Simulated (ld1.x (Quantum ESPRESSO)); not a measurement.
# Pseudopotential generation for calcium: TM, PBE

Task: generate the file, and judge it by its errors in other configurations, its logarithmic derivatives, its ghosts and its cutoff.

The numbers are computed with ld1.x (Quantum ESPRESSO) 7.5 (PBE, scalar-relativistic, spin-unpolarised reference atom).

### Step 1. The design

The settings as typed:

```json
{
  "element": "calcium (Ca, Z = 20)",
  "type": "norm-conserving Troullier–Martins (Kleinman–Bylander form)",
  "frozen core": "[Ar]",
  "valence charge": "2",
  "reference configuration": "3d0 4s2 4p0",
  "partial waves": "4s (bound): rc 2.75 bohr; 4p (bound, empty): rc 4.20 bohr; 3d (bound, empty): rc 1.90 bohr",
  "local potential": "all-electron potential smoothed inside 1.45 bohr (lloc = -2)",
  "core correction": "a·sin(br)/r model core, default radius (core density twice the valence density)"
}
```

The nodes and maxima of the atom's own shells, from an earlier all-electron run, set the scale for the radii.

All-electron outer shells of the reference configuration (PBE, scalar-relativistic, ld1.x):

```json
{"shell": "3s", "level (eV)": "-47.09", "outermost node (bohr)": "0.45", "outermost maximum (bohr)": "0.99"}
{"shell": "3p", "level (eV)": "-28.01", "outermost node (bohr)": "0.42", "outermost maximum (bohr)": "1.04"}
{"shell": "4s", "level (eV)": "-3.77", "outermost node (bohr)": "1.43", "outermost maximum (bohr)": "3.42"}
{"shell": "3d", "level (eV)": "-1.95", "outermost node (bohr)": "–", "outermost maximum (bohr)": "1.27"}
{"shell": "4p", "level (eV)": "-1.40", "outermost node (bohr)": "1.63", "outermost maximum (bohr)": "4.39"}
```

### Step 2. The generation run

Ca.in reads:

```
 &input
   title='Ca', zed=20., rel=1, dft='PBE', iswitch=3,
   config='[Ar] 3d0 4s2 4p0',
   nld=3, rlderiv=4.55, eminld=-2.0, emaxld=5.0, deld=0.02
 /
 &inputp
   pseudotype=2, tm=.true., lloc=-2, rcloc=1.45,
   nlcc=.true.,
   file_pseudopw='Ca.UPF', file_wfcaegen='ae.wfc', file_wfcncgen='nc.wfc', file_beta='beta', file_chi='chi'
 /
3
4S  1  0   2.00   0.00  2.75  2.75  0.0
4P  2  1   0.00   0.00  4.20  4.20  0.0
3D  3  2   0.00   0.00  1.90  1.90  0.0
 &test
   configts(1)='3d0 4s2 4p0'
 /
```

Run with:

```
$ ld1.x < Ca.in > Ca.out
```

The output, Ca.out (without the banner and most projector matrices):

```text
     Program LD1 v.7.5
     --------------------------- All-electron run ----------------------------

     Ca
     scalar relativistic calculation

     atomic number is 20.00
     dft =PBE   lsd =0 sic =0 latt =0  beta=0.20 tr2=1.0E-14
     Exchange-correlation= PBE
                           (   1   4   3   4   0   0   0)
     mesh =1169 r(mesh) =  99.90979 a.u. xmin = -7.00 dx = 0.01250
     1 Ry =  13.60569312 eV, c = 137.03599908

     n l     nl                  e(Ry)          e(Ha)          e(eV)
     1 0     1S 1( 2.00)      -290.2763      -145.1381     -3949.4098
     2 0     2S 1( 2.00)       -30.4557       -15.2279      -414.3711
     2 1     2P 1( 6.00)       -24.6029       -12.3014      -334.7390
     3 0     3S 1( 2.00)        -3.4612        -1.7306       -47.0917
     3 1     3P 1( 6.00)        -2.0586        -1.0293       -28.0081
     3 2     3D 1( 0.00)        -0.1431        -0.0715        -1.9466
     4 0     4S 1( 2.00)        -0.2768        -0.1384        -3.7662
     4 1     4P 1( 0.00)        -0.1031        -0.0515        -1.4026

     final scf error:  2.2E-15 reached in  24 iterations

     Etot =   -1360.652303 Ry,    -680.326152 Ha,  -18512.617684 eV

     Ekin =    1369.896479 Ry,     684.948239 Ha,   18638.391102 eV
     Encl =   -3231.492647 Ry,   -1615.746324 Ha,  -43966.697284 eV
     Eh   =     572.906199 Ry,     286.453100 Ha,    7794.785934 eV
     Exc  =     -71.962334 Ry,     -35.981167 Ha,    -979.097437 eV

     normalization and overlap integrals

     s(1S/1S) =  1.000000  <r> =   0.0768  <r2> =    0.0079  r(max) =   0.0500
     s(2S/2S) =  1.000000  <r> =   0.3643  <r2> =    0.1572  r(max) =   0.2987
     s(2P/2P) =  1.000000  <r> =   0.3278  <r2> =    0.1330  r(max) =   0.2477
     s(3S/3S) =  1.000000  <r> =   1.1560  <r2> =    1.5427  r(max) =   0.9918
     s(3P/3P) =  1.000000  <r> =   1.2711  <r2> =    1.9075  r(max) =   1.0427
     s(3D/3D) =  1.000000  <r> =   2.3741  <r2> =    7.9611  r(max) =   1.2735
     s(4S/4S) =  1.000000  <r> =   4.0202  <r2> =   18.5504  r(max) =   3.4187
     s(4P/4P) =  1.000000  <r> =   5.4077  <r2> =   34.0718  r(max) =   4.3897

     ------------------------ End of All-electron run ------------------------

     --------------------- Generating NC pseudopotential ---------------------

      Generating local potential from pseudized AE potential:
      Matching radius rcloc =   1.4500
      Enforcing V''(0)=0 (lloc=-2)

      Local pseudo, rcloc= 1.461 Estimated cut-off energy=    14.52 Ry

      Computing core charge for nlcc:

       r > 2.35 : true rho core
       r < 2.35 : rho core = a sin(br)/r    a=   0.75  b=   1.17

      Integrated core pseudo-charge :   1.87

      Wfc   4S  rcut= 2.730  Using Troullier-Martins method

      Wfc   4P  rcut= 4.176  Using Troullier-Martins method

      Wfc   3D  rcut= 1.924  Using Troullier-Martins method

     ------------------- End of pseudopotential generation -------------------

     [... the all-electron block is printed once more ...]


     Computing logarithmic derivative in   4.52916
     Computing logarithmic derivative in   4.52916
     Computing the partial wave expansion
     R is outside the sphere for l=    0 j= 0.00
     R is outside the sphere for l=    1 j= 0.00
     R is outside the sphere for l=    2 j= 0.00

     ---------------------- Testing the pseudopotential ----------------------

     Ca
     scalar relativistic calculation

     atomic number is 20.00   valence charge is  2.00
     dft =PBE   lsd =0 sic =0 latt =0  beta=0.20 tr2=1.0E-14
     mesh =1169 r(mesh) =  99.90979 xmin = -7.00 dx = 0.01250

     n l     nl             e AE (Ry)        e PS (Ry)    De AE-PS (Ry)
     3 2     3D   1( 0.00)       -0.14307       -0.14307       -0.00000
     1 0     4S   1( 2.00)       -0.27681       -0.27681       -0.00000
     2 1     4P   1( 0.00)       -0.10309       -0.10309       -0.00000

     eps = 4.8E-15  iter =  3

     Etot =   -1360.652303 Ry,    -680.326152 Ha,  -18512.617684 eV
     Etotps =    -2.361327 Ry,      -1.180664 Ha,     -32.127491 eV

     Ekin =       0.314729 Ry,       0.157364 Ha,       4.282105 eV
     Encl =      -2.367041 Ry,      -1.183520 Ha,     -32.205230 eV
     Ehrt =       0.896359 Ry,       0.448179 Ha,      12.195585 eV
     Ecxc =      -1.649833 Ry,      -0.824917 Ha,     -22.447123 eV
     (Ecc =      -1.029131 Ry,      -0.514565 Ha,     -14.002035 eV)
     Epseu=       0.444459 Ry,       0.222229 Ha,       6.047172 eV

     ---------------------- End of pseudopotential test ----------------------
```

Wall time 0.91 s (1 thread of Neoverse-V2, shared host). This counts the later configuration tests of the new file too.

All-electron and pseudo partial waves u(r) = r·R(r), from the program's wave files:

```csv
r (bohr),3d AE,3d PS,4p AE,4p PS
0.210,0.0859,0.0232,0.0993,0.0021
0.420,0.2785,0.1531,-0.0062,0.0083
0.630,0.4448,0.3731,-0.1242,0.0186
0.840,0.5543,0.5664,-0.1760,0.0332
1.050,0.6096,0.6539,-0.1670,0.0519
1.260,0.6257,0.6555,-0.1199,0.0748
1.470,0.6173,0.6262,-0.0540,0.1017
1.680,0.5953,0.5960,0.0180,0.1326
1.890,0.5667,0.5667,0.0890,0.1669
2.100,0.5355,0.5355,0.1552,0.2039
2.310,0.5040,0.5040,0.2149,0.2427
2.520,0.4736,0.4736,0.2677,0.2819
2.730,0.4451,0.4451,0.3137,0.3200
2.940,0.4188,0.4188,0.3533,0.3554
3.150,0.3941,0.3941,0.3864,0.3868
3.360,0.3708,0.3708,0.4133,0.4132
3.570,0.3485,0.3485,0.4341,0.4340
3.780,0.3271,0.3271,0.4493,0.4493
3.990,0.3065,0.3065,0.4593,0.4593
4.200,0.2868,0.2868,0.4646,0.4646
4.410,0.2678,0.2678,0.4658,0.4658
4.620,0.2497,0.2497,0.4634,0.4634
4.830,0.2325,0.2325,0.4579,0.4579
5.040,0.2161,0.2161,0.4500,0.4500
5.250,0.2007,0.2007,0.4400,0.4400
5.460,0.1862,0.1862,0.4285,0.4285
```

(Continued in part 2 of 2.)
